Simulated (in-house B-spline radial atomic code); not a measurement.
**Cf⁵¹⁺: binding energies from hole states**

How tightly is each shell of Cf⁵¹⁺ bound, and how much do the other electrons relax when one leaves?

Method: Dirac-Hartree-Fock, average of configuration, Fermi nucleus, basis-set limit. Code: in-house B-spline radial atomic code version 1.

### 1 The atom as given

```
element       : californium (Z = 98)
charge        : +51
electrons     : 47
configuration : [Kr] 4d10 4f1
Hamiltonian   : Dirac-Coulomb
nucleus       : Fermi, rms radius 5.843 fm
```

Outer shells as boxes (Hund's rule):

[Kr] 4d10 4f1
```
[Kr] core
4d [↑↓][↑↓][↑↓][↑↓][↑↓]
4f [↑ ][  ][  ][  ][  ][  ][  ]
```

The boxes draw the filling by Hund's rule, which heavy ions in jj coupling don't follow; these runs average over all states of the configuration.

Settings, as recorded:

```ini
Z = 98
electrons = 47.0
configuration = [Kr] 4d10 4f1
hamiltonian = dirac
method = hf
spin_polarised = False
nucleus = fermi
rms_radius = 5.843482606682491
mass_number = 251
atomic_mass = 251.079587171
speed_of_light = 137.035999084
```

This reference run was done before. Its total energy is -31272.177925 hartree, and its levels are (the highest eight at most):

```tsv
orbital	occupation	energy (eV)	<r> (bohr)
3d5/2	6	-6751.83	0.1284
4s1/2	2	-4066.68	0.2737
4p1/2	2	-3878.30	0.2694
4p3/2	4	-3480.75	0.2986
4d3/2	4	-3187.36	0.2874
4d5/2	6	-3110.98	0.2956
4f5/2	0.428571	-2787.46	0.2674
4f7/2	0.571429	-2764.62	0.2709
```

### 2 The 1s hole

The settings differ from step 1 so:

```diff
@@ -1,4 +1,4 @@
 Z = 98
-electrons = 47.0
-configuration = [Kr] 4d10 4f1
+electrons = 46.0
+configuration = 1s1 2s2 2p6 3s2 3p6 3d10 4s2 4p6 4d10 4f1
 hamiltonian = dirac
```

Results of the run (chosen fields of its result record, rounded):

```text
{
  "status": "converged",
  "scf [iteration, energy, orbital gradient]": [
    [1, -26016.1225619, 12.4],
    [2, -26181.3802291, 1.42],
    [3, -26185.445463, 0.585],
    [4, -26186.151323, 0.243],
    [5, -26186.2957681, 0.04],
    [6, -26186.2998559, 0.000412],
    [7, -26186.2998561, 1.53e-05],
    [8, -26186.2998561, 1.66e-07]
  ],
  "energy [hartree]": {"total": -26186.2998561, "kinetic": 32918.6895598, "nuclear": -64930.1039027, "coulomb": 6162.17286902, "exact_exchange": -337.058382271},
  "breit [hartree]": {"gaunt": 27.48925, "retardation": -3.597689, "frequency_dependence": -0.7576196},
  "qed [hartree]": {"self_energy": 28.50004, "uehling": -7.613421, "wichmann_kroll": 0.4333465},
  "recoil [hartree]": 0.03559611,
  "total_with_corrections [hartree]": -26141.8103575,
  "orbitals [hartree, bohr; first row names the columns]": [
    ["name", "occ", "eps", "<r>"],
    ["1s1/2", 1.0, -5160.9983, 0.012379],
    ["2s1/2", 2.0, -1076.7417, 0.050699],
    ["2p1/2", 2.0, -1049.664, 0.040498],
    ["2p3/2", 4.0, -848.57677, 0.051561],
    ["3s1/2", 2.0, -350.36131, 0.13128],
    ["3p1/2", 2.0, -336.61397, 0.12241],
    ["3p3/2", 4.0, -288.17429, 0.14139],
    ["3d3/2", 4.0, -265.20197, 0.12129],
    ["3d5/2", 6.0, -255.72397, 0.12681],
    ["4s1/2", 2.0, -153.95657, 0.27045],
    ["4p1/2", 2.0, -147.36346, 0.26533],
    ["4p3/2", 4.0, -132.1033, 0.29451],
    ["4d3/2", 4.0, -121.23061, 0.28303],
    ["4d5/2", 6.0, -118.26925, 0.29125],
    ["4f5/2", 0.42857, -106.18698, 0.2631],
    ["4f7/2", 0.57143, -105.29617, 0.26668]
  ],
  "sum_r [bohr^k]": {"-1": 662.704, "1": 8.114352, "2": 2.12028},
  "energy_minus_base [hartree]": 5085.87807,
  "energy_minus_base_with_corrections [hartree]": 5051.96045
}
```

It took 0.77 s on 1 thread, shared host.

energy_minus_base is the energy less that of the reference run.

### 3 The 2s hole

The settings differ from step 2 so:

```diff
@@ -2,3 +2,3 @@
 electrons = 46.0
-configuration = 1s1 2s2 2p6 3s2 3p6 3d10 4s2 4p6 4d10 4f1
+configuration = 1s2 2s1 2p6 3s2 3p6 3d10 4s2 4p6 4d10 4f1
 hamiltonian = dirac
```

From the record:

```text
{
  "status": "converged",
  "scf [iteration, energy, orbital gradient]": [
    [1, -30053.812741, 12.4],
    [2, -30213.3549816, 1.78],
    [3, -30217.1814232, 0.725],
    [4, -30217.8478227, 0.296],
    [5, -30217.9847013, 0.0541],
    [6, -30217.9885237, 0.000461],
    [7, -30217.988524, 1.47e-05],
    [8, -30217.988524, 1.68e-07]
  ],
  "energy [hartree]": {"total": -30217.988524, "kinetic": 38444.3667691, "nuclear": -74611.7253946, "coulomb": 6337.20284073, "exact_exchange": -387.832739271},
  "breit [hartree]": {"gaunt": 48.81692, "retardation": -5.065596, "frequency_dependence": -1.421314},
  "qed [hartree]": {"self_energy": 42.0195, "uehling": -11.58097, "wichmann_kroll": 0.662276},
  "recoil [hartree]": 0.03720549,
  "total_with_corrections [hartree]": -30144.5204924,
  "orbitals [hartree, bohr; first row names the columns]": [
    ["name", "occ", "eps", "<r>"],
    ["1s1/2", 2.0, -5109.9303, 0.0124],
    ["2s1/2", 1.0, -1070.7573, 0.051113],
    ["2p1/2", 2.0, -1037.4717, 0.040888],
    ["2p3/2", 4.0, -841.88274, 0.051878],
    ["3s1/2", 2.0, -348.74627, 0.13172],
    ["3p1/2", 2.0, -334.58422, 0.1231],
    ["3p3/2", 4.0, -287.10677, 0.14188],
    ["3d3/2", 4.0, -264.94383, 0.12154],
    ["3d5/2", 6.0, -255.57369, 0.12701],
    ["4s1/2", 2.0, -153.48566, 0.27121],
    ["4p1/2", 2.0, -146.7701, 0.26637],
    ["4p3/2", 4.0, -131.7775, 0.29523],
    ["4d3/2", 4.0, -121.1404, 0.28335],
    ["4d5/2", 6.0, -118.21325, 0.29147],
    ["4f5/2", 0.42857, -106.26828, 0.26292],
    ["4f7/2", 0.57143, -105.37516, 0.26649]
  ],
  "sum_r [bohr^k]": {"-1": 761.5733, "1": 8.093837, "2": 2.125193},
  "energy_minus_base [hartree]": 1054.1894,
  "energy_minus_base_with_corrections [hartree]": 1049.25031
}
```

It took 0.86 s on 1 thread, shared host.

Radial density 4πr²n(r) and radial functions P(r) = rR(r):

```tsv
r (bohr)	4πr²n	2s1/2	4f7/2
0.00105	32.10	1.4215	0.0000
0.00150	48.71	1.7277	0.0000
0.00216	71.65	2.0511	0.0000
0.00311	99.55	2.3334	0.0000
0.00446	127.6	2.4802	0.0000
0.00642	147.8	2.3495	0.0001
0.00923	151.2	1.7543	0.0005
0.0133	140.6	0.5289	0.0018
0.0191	138.7	-1.2682	0.0066
0.0274	161.5	-3.1938	0.0227
0.0394	175.2	-4.3781	0.0729
0.0566	151.4	-4.0208	0.2109
0.0814	163.3	-2.3928	0.5320
0.117	177.0	-0.8254	1.1107
0.168	98.33	-0.1401	1.8021
0.242	93.39	-0.0075	2.0866
0.348	62.28	0.0019	1.5157
0.500	7.865	0.0006	0.5765
0.719	0.1121	0.0001	0.0854
1.03	9.121e-05	0.0000	0.0034
```

On the record's full grid the radial density has clear maxima near r = 0.0077, 0.039, 0.098, 0.24 bohr.

### 4 The 2p1/2 hole

In configurations, a minus sign after the shell means j = l − 1/2 and a plus sign j = l + 1/2; the count of electrons follows.

The settings differ from step 3 so:

```diff
@@ -2,3 +2,3 @@
 electrons = 46.0
-configuration = 1s2 2s1 2p6 3s2 3p6 3d10 4s2 4p6 4d10 4f1
+configuration = 1s2 2s2 2p-1 2p+4 3s2 3p6 3d10 4s2 4p6 4d10 4f1
 hamiltonian = dirac
```

From the record:

```text
{
  "status": "converged",
  "scf [iteration, energy, orbital gradient]": [
    [1, -30085.9030793, 12.4],
    [2, -30246.7332296, 1.7],
    [3, -30250.6200013, 0.698],
    [4, -30251.2967758, 0.287],
    [5, -30251.4357415, 0.0519],
    [6, -30251.4396251, 0.000461],
    [7, -30251.4396254, 1.52e-05],
    [8, -30251.4396254, 1.6e-07]
  ],
  "energy [hartree]": {"total": -30251.4396254, "kinetic": 38498.1532362, "nuclear": -74668.4200225, "coulomb": 6307.80883416, "exact_exchange": -388.981673319},
  "breit [hartree]": {"gaunt": 46.72852, "retardation": -4.868416, "frequency_dependence": -1.397244},
  "qed [hartree]": {"self_energy": 44.4708, "uehling": -12.25215, "wichmann_kroll": 0.6960438},
  "recoil [hartree]": 0.04106962,
  "total_with_corrections [hartree]": -30178.0210073,
  "orbitals [hartree, bohr; first row names the columns]": [
    ["name", "occ", "eps", "<r>"],
    ["1s1/2", 2.0, -5115.9978, 0.01239],
    ["2s1/2", 2.0, -1070.6977, 0.050943],
    ["2p1/2", 1.0, -1041.7054, 0.041015],
    ["2p3/2", 4.0, -844.50985, 0.051789],
    ["3s1/2", 2.0, -349.29485, 0.13164],
    ["3p1/2", 2.0, -334.50751, 0.12297],
    ["3p3/2", 4.0, -287.438, 0.14174],
    ["3d3/2", 4.0, -264.88812, 0.12154],
    ["3d5/2", 6.0, -255.73755, 0.12689],
    ["4s1/2", 2.0, -153.63518, 0.27099],
    ["4p1/2", 2.0, -146.76293, 0.26634],
    ["4p3/2", 4.0, -131.8759, 0.29502],
    ["4d3/2", 4.0, -121.1283, 0.28335],
    ["4d5/2", 6.0, -118.26493, 0.29132],
    ["4f5/2", 0.42857, -106.24834, 0.26296],
    ["4f7/2", 0.57143, -105.35794, 0.26652]
  ],
  "sum_r [bohr^k]": {"-1": 762.1674, "1": 8.099564, "2": 2.124235},
  "energy_minus_base [hartree]": 1020.7383,
  "energy_minus_base_with_corrections [hartree]": 1015.7498
}
```

Wall time 0.82 s (1 thread, shared host).

### 5 The 2p3/2 hole

The settings differ from step 4 so:

```diff
@@ -2,3 +2,3 @@
 electrons = 46.0
-configuration = 1s2 2s2 2p-1 2p+4 3s2 3p6 3d10 4s2 4p6 4d10 4f1
+configuration = 1s2 2s2 2p-2 2p+3 3s2 3p6 3d10 4s2 4p6 4d10 4f1
 hamiltonian = dirac
```

From the record:

```text
{
  "status": "converged",
  "scf [iteration, energy, orbital gradient]": [
    [1, -30280.9987941, 12.4],
    [2, -30440.2560935, 1.64],
    [3, -30444.0747384, 0.668],
    [4, -30444.7402052, 0.273],
    [5, -30444.8769784, 0.0505],
    [6, -30444.8807897, 0.000468],
    [7, -30444.88079, 1.52e-05],
    [8, -30444.88079, 1.65e-07]
  ],
  "energy [hartree]": {"total": -30444.88079, "kinetic": 39269.1423579, "nuclear": -75663.6821913, "coulomb": 6343.00857934, "exact_exchange": -393.349535934},
  "breit [hartree]": {"gaunt": 48.73552, "retardation": -4.860903, "frequency_dependence": -1.089612},
  "qed [hartree]": {"self_energy": 44.54892, "uehling": -12.39445, "wichmann_kroll": 0.7057133},
  "recoil [hartree]": 0.03980428,
  "total_with_corrections [hartree]": -30369.1958003,
  "orbitals [hartree, bohr; first row names the columns]": [
    ["name", "occ", "eps", "<r>"],
    ["1s1/2", 2.0, -5108.7017, 0.012396],
    ["2s1/2", 2.0, -1068.8074, 0.050997],
    ["2p1/2", 2.0, -1038.1989, 0.040901],
    ["2p3/2", 3.0, -843.00558, 0.052071],
    ["3s1/2", 2.0, -348.98084, 0.13175],
    ["3p1/2", 2.0, -334.58516, 0.1231],
    ["3p3/2", 4.0, -286.97451, 0.14178],
    ["3d3/2", 4.0, -264.99437, 0.12152],
    ["3d5/2", 6.0, -255.44908, 0.12707],
    ["4s1/2", 2.0, -153.54403, 0.27115],
    ["4p1/2", 2.0, -146.76987, 0.26637],
    ["4p3/2", 4.0, -131.74284, 0.29528],
    ["4d3/2", 4.0, -121.15748, 0.2833],
    ["4d5/2", 6.0, -118.18303, 0.29154],
    ["4f5/2", 0.42857, -106.27171, 0.26291],
    ["4f7/2", 0.57143, -105.3761, 0.26649]
  ],
  "sum_r [bohr^k]": {"-1": 772.3252, "1": 8.093754, "2": 2.125479},
  "energy_minus_base [hartree]": 827.297135,
  "energy_minus_base_with_corrections [hartree]": 824.575006
}
```

It took 0.78 s on 1 thread, shared host.

### 6 The 3s hole

The settings differ from step 5 so:

```diff
@@ -2,3 +2,3 @@
 electrons = 46.0
-configuration = 1s2 2s2 2p-2 2p+3 3s2 3p6 3d10 4s2 4p6 4d10 4f1
+configuration = 1s2 2s2 2p6 3s1 3p6 3d10 4s2 4p6 4d10 4f1
 hamiltonian = dirac
```

From the record:

```text
{
  "status": "converged",
  "scf [iteration, energy, orbital gradient]": [
    [1, -30782.0765971, 12.2],
    [2, -30927.0323619, 1.83],
    [3, -30930.2841456, 0.757],
    [4, -30930.8547127, 0.316],
    [5, -30930.973121, 0.053],
    [6, -30930.9763036, 0.000488],
    [7, -30930.976304, 1.55e-05],
    [8, -30930.976304, 1.41e-07]
  ],
  "energy [hartree]": {"total": -30930.976304, "kinetic": 39608.7940336, "nuclear": -76600.2922401, "coulomb": 6465.26144254, "exact_exchange": -404.739540024},
  "breit [hartree]": {"gaunt": 51.28131, "retardation": -5.30106, "frequency_dependence": -1.384138},
  "qed [hartree]": {"self_energy": 44.14395, "uehling": -12.18244, "wichmann_kroll": 0.6946954},
  "recoil [hartree]": 0.03837146,
  "total_with_corrections [hartree]": -30853.6856175,
  "orbitals [hartree, bohr; first row names the columns]": [
    ["name", "occ", "eps", "<r>"],
    ["1s1/2", 2.0, -5097.4689, 0.0124],
    ["2s1/2", 2.0, -1062.5806, 0.051151],
    ["2p1/2", 2.0, -1029.9036, 0.041037],
    ["2p3/2", 4.0, -835.88732, 0.052061],
    ["3s1/2", 1.0, -347.57708, 0.13257],
    ["3p1/2", 2.0, -332.05571, 0.12372],
    ["3p3/2", 4.0, -285.12425, 0.14261],
    ["3d3/2", 4.0, -262.98641, 0.12237],
    ["3d5/2", 6.0, -253.84991, 0.1278],
    ["4s1/2", 2.0, -153.02296, 0.27171],
    ["4p1/2", 2.0, -146.26904, 0.26727],
    ["4p3/2", 4.0, -131.36016, 0.29612],
    ["4d3/2", 4.0, -120.73274, 0.28438],
    ["4d5/2", 6.0, -117.85192, 0.29244],
    ["4f5/2", 0.42857, -106.20499, 0.26344],
    ["4f7/2", 0.57143, -105.32344, 0.26696]
  ],
  "sum_r [bohr^k]": {"-1": 781.8777, "1": 8.044191, "2": 2.123602},
  "energy_minus_base [hartree]": 341.201621,
  "energy_minus_base_with_corrections [hartree]": 340.085189
}
```

Wall time 0.76 s (1 thread, shared host).

### 7 The 3p1/2 hole

The settings differ from step 6 so:

```diff
@@ -2,3 +2,3 @@
 electrons = 46.0
-configuration = 1s2 2s2 2p6 3s1 3p6 3d10 4s2 4p6 4d10 4f1
+configuration = 1s2 2s2 2p6 3s2 3p-1 3p+4 3d10 4s2 4p6 4d10 4f1
 hamiltonian = dirac
```

From the record:

```text
{
  "status": "converged",
  "scf [iteration, energy, orbital gradient]": [
    [1, -30796.0149, 12.2],
    [2, -30942.0739088, 1.9],
    [3, -30945.3202715, 0.796],
    [4, -30945.8910136, 0.333],
    [5, -30946.0098006, 0.0532],
    [6, -30946.0129549, 0.000475],
    [7, -30946.0129552, 1.68e-05],
    [8, -30946.0129552, 1.44e-07]
  ],
  "energy [hartree]": {"total": -30946.0129552, "kinetic": 39631.7183984, "nuclear": -76627.121804, "coulomb": 6454.71398193, "exact_exchange": -405.323531587},
  "breit [hartree]": {"gaunt": 50.86363, "retardation": -5.266726, "frequency_dependence": -1.395633},
  "qed [hartree]": {"self_energy": 44.71049, "uehling": -12.34025, "wichmann_kroll": 0.7024726},
  "recoil [hartree]": 0.03930496,
  "total_with_corrections [hartree]": -30868.6996713,
  "orbitals [hartree, bohr; first row names the columns]": [
    ["name", "occ", "eps", "<r>"],
    ["1s1/2", 2.0, -5098.6849, 0.012398],
    ["2s1/2", 2.0, -1063.4019, 0.051103],
    ["2p1/2", 2.0, -1030.0897, 0.041069],
    ["2p3/2", 4.0, -836.47149, 0.052048],
    ["3s1/2", 2.0, -347.04197, 0.13224],
    ["3p1/2", 1.0, -332.98848, 0.12406],
    ["3p3/2", 4.0, -285.67292, 0.1425],
    ["3d3/2", 4.0, -262.80749, 0.12231],
    ["3d5/2", 6.0, -254.15063, 0.12773],
    ["4s1/2", 2.0, -153.16191, 0.27178],
    ["4p1/2", 2.0, -146.18181, 0.26704],
    ["4p3/2", 4.0, -131.42592, 0.29601],
    ["4d3/2", 4.0, -120.75289, 0.28431],
    ["4d5/2", 6.0, -117.89536, 0.29233],
    ["4f5/2", 0.42857, -106.17824, 0.2635],
    ["4f7/2", 0.57143, -105.36045, 0.2668]
  ],
  "sum_r [bohr^k]": {"-1": 782.1552, "1": 8.049745, "2": 2.124285},
  "energy_minus_base [hartree]": 326.16497,
  "energy_minus_base_with_corrections [hartree]": 325.071135
}
```

Run time: 0.74 s. Hardware: 1 thread, shared host.

### 8 The 3p3/2 hole

The settings differ from step 7 so:

```diff
@@ -2,3 +2,3 @@
 electrons = 46.0
-configuration = 1s2 2s2 2p6 3s2 3p-1 3p+4 3d10 4s2 4p6 4d10 4f1
+configuration = 1s2 2s2 2p6 3s2 3p-2 3p+3 3d10 4s2 4p6 4d10 4f1
 hamiltonian = dirac
```

From the record:

```text
{
  "status": "converged",
  "scf [iteration, energy, orbital gradient]": [
    [1, -30846.2958667, 12.5],
    [2, -30988.6918389, 1.68],
    [3, -30991.806605, 0.702],
    [4, -30992.3549089, 0.294],
    [5, -30992.4692258, 0.0503],
    [6, -30992.4722429, 0.000549],
    [7, -30992.4722433, 1.47e-05],
    [8, -30992.4722433, 1.36e-07]
  ],
  "energy [hartree]": {"total": -30992.4722433, "kinetic": 39817.8503274, "nuclear": -76877.9989279, "coulomb": 6474.94455722, "exact_exchange": -407.268199982},
  "breit [hartree]": {"gaunt": 51.29033, "retardation": -5.265167, "frequency_dependence": -1.308137},
  "qed [hartree]": {"self_energy": 44.73632, "uehling": -12.37941, "wichmann_kroll": 0.7050896},
  "recoil [hartree]": 0.0389501,
  "total_with_corrections [hartree]": -30914.6542741,
  "orbitals [hartree, bohr; first row names the columns]": [
    ["name", "occ", "eps", "<r>"],
    ["1s1/2", 2.0, -5096.8232, 0.012399],
    ["2s1/2", 2.0, -1062.4784, 0.05112],
    ["2p1/2", 2.0, -1029.5811, 0.041038],
    ["2p3/2", 4.0, -835.40762, 0.052106],
    ["3s1/2", 2.0, -346.66309, 0.13229],
    ["3p1/2", 2.0, -332.2228, 0.12376],
    ["3p3/2", 3.0, -285.42463, 0.14305],
    ["3d3/2", 4.0, -262.83061, 0.12243],
    ["3d5/2", 6.0, -253.50933, 0.12784],
    ["4s1/2", 2.0, -153.07417, 0.27195],
    ["4p1/2", 2.0, -146.23607, 0.26734],
    ["4p3/2", 4.0, -131.2887, 0.29586],
    ["4d3/2", 4.0, -120.69041, 0.28449],
    ["4d5/2", 6.0, -117.79812, 0.2926],
    ["4f5/2", 0.42857, -106.17576, 0.26356],
    ["4f7/2", 0.57143, -105.25597, 0.26721]
  ],
  "sum_r [bohr^k]": {"-1": 784.7158, "1": 8.036806, "2": 2.121769},
  "energy_minus_base [hartree]": 279.705682,
  "energy_minus_base_with_corrections [hartree]": 279.116532
}
```

Run time: 0.71 s. Hardware: 1 thread, shared host.

### 9 The 3d3/2 hole

The settings differ from step 8 so:

```diff
@@ -2,3 +2,3 @@
 electrons = 46.0
-configuration = 1s2 2s2 2p6 3s2 3p-2 3p+3 3d10 4s2 4p6 4d10 4f1
+configuration = 1s2 2s2 2p6 3s2 3p6 3d-3 3d+6 4s2 4p6 4d10 4f1
 hamiltonian = dirac
```

From the record:

```text
{
  "status": "converged",
  "scf [iteration, energy, orbital gradient]": [
    [1, -30868.8547206, 12.2],
    [2, -31011.7582996, 1.72],
    [3, -31014.8316962, 0.721],
    [4, -31015.3742919, 0.303],
    [5, -31015.4878657, 0.0467],
    [6, -31015.4908135, 0.000388],
    [7, -31015.4908137, 1.48e-05],
    [8, -31015.4908137, 1.15e-07]
  ],
  "energy [hartree]": {"total": -31015.4908137, "kinetic": 39844.9550856, "nuclear": -76911.9061659, "coulomb": 6459.37989096, "exact_exchange": -407.919624356},
  "breit [hartree]": {"gaunt": 51.47284, "retardation": -5.322776, "frequency_dependence": -1.375103},
  "qed [hartree]": {"self_energy": 44.84873, "uehling": -12.38048, "wichmann_kroll": 0.705243},
  "recoil [hartree]": 0.03896138,
  "total_with_corrections [hartree]": -30937.5033995,
  "orbitals [hartree, bohr; first row names the columns]": [
    ["name", "occ", "eps", "<r>"],
    ["1s1/2", 2.0, -5096.7593, 0.0124],
    ["2s1/2", 2.0, -1063.2211, 0.051121],
    ["2p1/2", 2.0, -1029.9424, 0.041035],
    ["2p3/2", 4.0, -836.33865, 0.052068],
    ["3s1/2", 2.0, -347.44412, 0.1322],
    ["3p1/2", 2.0, -332.27625, 0.12371],
    ["3p3/2", 4.0, -285.75207, 0.14248],
    ["3d3/2", 3.0, -263.33924, 0.12289],
    ["3d5/2", 6.0, -254.28041, 0.12768],
    ["4s1/2", 2.0, -153.18198, 0.27177],
    ["4p1/2", 2.0, -146.29172, 0.26722],
    ["4p3/2", 4.0, -131.42864, 0.29601],
    ["4d3/2", 4.0, -120.70579, 0.28388],
    ["4d5/2", 6.0, -117.91731, 0.29228],
    ["4f5/2", 0.42857, -106.12536, 0.26366],
    ["4f7/2", 0.57143, -105.36727, 0.26676]
  ],
  "sum_r [bohr^k]": {"-1": 785.0617, "1": 8.050524, "2": 2.124462},
  "energy_minus_base [hartree]": 256.687112,
  "energy_minus_base_with_corrections [hartree]": 256.267407
}
```

Run time: 0.62 s. Hardware: 1 thread, shared host.

### 10 Results

| hole | ΔSCF (eV) | with Breit, QED, recoil (eV) | −ε of the parent (eV) | −ε less ΔSCF (eV) |
| --- | --- | --- | --- | --- |
| 1s | 138393.8 | 137470.8 | 138472.7 | 78.90 |
| 2s | 28686.0 | 28551.6 | 28721.0 | 35.03 |
| 2p1/2 | 27775.7 | 27640.0 | 27816.9 | 41.23 |
| 2p3/2 | 22511.9 | 22437.8 | 22545.9 | 33.96 |
| 3s | 9284.57 | 9254.19 | 9295.77 | 11.20 |
| 3p1/2 | 8875.40 | 8845.64 | 8887.95 | 12.55 |
| 3p3/2 | 7611.18 | 7595.15 | 7621.17 | 9.99 |
| 3d3/2 | 6984.81 | 6973.39 | 6997.50 | 12.69 |

What this shows: Koopmans' values overshoot, as they freeze the orbitals; relaxation lowers the cost by 78.9 eV for 1s and 12.69 eV for 3d3/2. The difference of the 1s and 2p3/2 holes gives a Kα1 line at 115033.0 eV for this charge state (with Breit, QED and recoil). The spin-orbit splitting of the 2p hole is 5202.13 eV with those corrections. Values are for the free ion, measured from the vacuum level.
